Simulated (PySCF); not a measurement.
# BClF2 (chlorodifluoroborane): levels of theory compared

Aim: a comparison of 6 runs (HF/STO-3G, HF/3-21G, HF/def2-SVP, BP86/6-31G, B3LYP/6-31G*) of BClF2 (chlorodifluoroborane). The job is set up through a Python script.

Program for the calculation: PySCF 2.14.0.

1 further run of the same task is left out (set aside as unsound or not needed).

### 1 The structure to begin with

BClF2 has 4 atoms, charge 0, and is taken as a singlet. SMILES: `FB(F)Cl`. The coordinates come from a PBE0-D4/def2-TZVP relaxation.

Bond lengths: F1–B2 1.310 Å, B2–F3 1.310 Å, B2–Cl4 1.740 Å. Angles: F1–B2–F3 119.0°, F1–B2–Cl4 120.5°, F3–B2–Cl4 120.5°.

### 2 Energy and gradient at HF/STO-3G (run 1)

Contents of run.py:

```python
import pyscf.grad
from pyscf import gto, scf

molecule = gto.M(
    atom='F -0.173700 -1.254300 -0.546300; B -0.067100 -0.041300 -0.062000; F -1.011600 0.830100 -0.317700; Cl 1.307900 0.405300 0.905700',
    basis='sto-3g',
    max_memory=1860,
    verbose=4,
    spin=0,
)

mf = scf.RHF(molecule)
mf.conv_tol = 1e-10
mf.kernel()
if not mf.converged:
    mf = mf.newton().run(mf.mo_coeff, mf.mo_occ)

etot = mf.e_tot
print('Final energy', etot)
grad = mf.Gradients().kernel()
dip = mf.dip_moment()
pop, q = mf.mulliken_pop()
```

The run is started by

```console
$ OMP_NUM_THREADS=1 python run.py
```

The program printed:

```text
PySCF version 2.14.0

[... 56 lines left out ...]
converged SCF energy = -675.192185631306
Final energy -675.1921856313062
[... 10 lines left out ...]
Dipole moment(X, Y, Z, Debye): -1.10757, -0.35913, -0.77904
[... 29 lines left out ...]
charge of    3Cl =     -0.25255
```

Wall time 1.1 s (1 thread of Intel Xeon at 2.70GHz, shared host); peak memory 0.12 GiB.

### 3 Energy and gradient at HF/3-21G (run 2)

Contents of job.py:

```python
from pyscf import gto

mol = gto.Mole()
mol.atom = '''
F     -0.328245    -2.370283    -1.032357
B     -0.126801    -0.078046    -0.117163
F     -1.911647     1.568662    -0.600366
Cl     2.471573     0.765906     1.711525
'''
mol.basis = '3-21g'
mol.max_memory = 1860
mol.unit = 'bohr'
mol.verbose = 4
mol.build()

myscf = mol.RHF()
myscf.conv_tol = 1e-10
myscf.kernel()
if not myscf.converged:
    myscf = myscf.newton().run(myscf.mo_coeff, myscf.mo_occ)

e_final = myscf.e_tot
print('Final energy', e_final)
grad = myscf.nuc_grad_method().kernel()
myscf.analyze()
```

The run is started by

```console
$ OMP_NUM_THREADS=1 python job.py
```

The program printed:

```text
PySCF version 2.14.0

[... 69 lines left out ...]
Total Energy =                        -679.819993244725424
[... 10 lines left out ...]
MO #4   energy= -10.532284400692   occ= 2
[... 8 lines left out ...]
MO #13  energy= -0.785472726779117 occ= 2
[... 8 lines left out ...]
MO #22  energy= 0.230220087678217  occ= 0
[... 8 lines left out ...]
MO #31  energy= 0.882075256367897  occ= 0
[... 8 lines left out ...]
MO #40  energy= 4.04327773743858   occ= 0
[... 47 lines left out ...]
Dipole moment(X, Y, Z, Debye): -0.30440, -0.09813, -0.21363
```

Run time: 1.2 s. Hardware: 1 thread of Intel Xeon at 2.70GHz, shared host; peak memory 0.12 GiB.

Runs 3 to 5 aren't shown in full; the table further down has their settings and results.

### 4 Energy and forces at B3LYP/6-31G(d) (Cartesian functions) (run 6)

Contents of run.py:

```python
from pyscf import gto, dft

mol = gto.Mole()
mol.atom = '''
F   -0.173700  -1.254300  -0.546300
B   -0.067100  -0.041300  -0.062000
F   -1.011600   0.830100  -0.317700
Cl   1.307900   0.405300   0.905700
'''
mol.verbose = 4
mol.cart = True
mol.basis = '6-31g*'
mol.max_memory = 1860
mol.build()

mf = dft.RKS(mol)
mf.xc = 'b3lyp'
mf.grids.level = 5
mf.conv_tol = 1e-10
mf.kernel()
if not mf.converged:
    mf = mf.newton().run(mf.mo_coeff, mf.mo_occ)

e_final = mf.e_tot
print(f'total energy: {e_final:.8f} hartree')
grad = mf.nuc_grad_method().kernel()
mf.analyze()
```

The run is started by

```console
$ OMP_NUM_THREADS=1 python run.py
```

The program printed:

```text
PySCF version 2.14.0

[... 89 lines left out ...]
Two-electron Coulomb Energy =          456.217261243167798
[... 14 lines left out ...]
MO #12  energy= -0.595687191173338 occ= 2
[... 12 lines left out ...]
MO #25  energy= 0.329424206322644  occ= 0
[... 12 lines left out ...]
MO #38  energy= 1.0656884954239    occ= 0
[... 12 lines left out ...]
MO #51  energy= 1.80340876520849   occ= 0
[... 12 lines left out ...]
MO #64  energy= 4.54664866532347   occ= 0
[... 71 lines left out ...]
Dipole moment(X, Y, Z, Debye): -0.10470, -0.03326, -0.07321
```

Wall time 19 s (1 thread of Intel Xeon at 2.70GHz, shared host); peak memory 0.64 GiB.

### 5 Overview of the runs

```tsv
run	level	integration grid	Cartesian functions	energy (Eh)	dipole moment (D)	HOMO energy (eV)	LUMO energy (eV)	wall time
1	HF/STO-3G	–	no	-675.192186	1.40	-11.35	7.47	1.1 s
2	HF/3-21G	–	no	-679.819993	0.38	-13.67	3.85	1.2 s
3	HF/def2-SVP	–	no	-682.909089	0.30	-13.38	4.01	2.7 s
4	BP86/6-31G	5	no	-684.828883	0.12	-8.50	-1.44	9.6 s
5	B3LYP/6-31G* (spherical functions)	5	no	-684.883284	0.14	-9.38	-0.01	15 s
6	B3LYP/6-31G* (Cartesian functions)	5	yes	-684.889386	0.13	-9.38	-0.02	19 s
```

### 6 What came out

| quantity | value |
| --- | --- |
| run 6: total energy | -684.88939 Eh |
| run 6: dipole moment | 0.13 D |
| run 6: HOMO energy | -9.38 eV |
| run 6: LUMO energy | -0.02 eV |
| run 6: HOMO–LUMO gap | 9.36 eV |
| run 6: largest force on an atom | 0.433 eV/Å |

**Reading.** The dipole moment (its size) runs from 0.12 D (BP86/6-31G) to 1.40 D (HF/STO-3G). The two ends differ in method and basis. The HOMO–LUMO gap runs from 7.06 eV (BP86/6-31G) to 18.82 eV (HF/STO-3G). Totals of different functionals can't be ranked against each other. In run 1 the basis is minimal, so the values are rough. All runs together took 49 s, the longest 19 s.
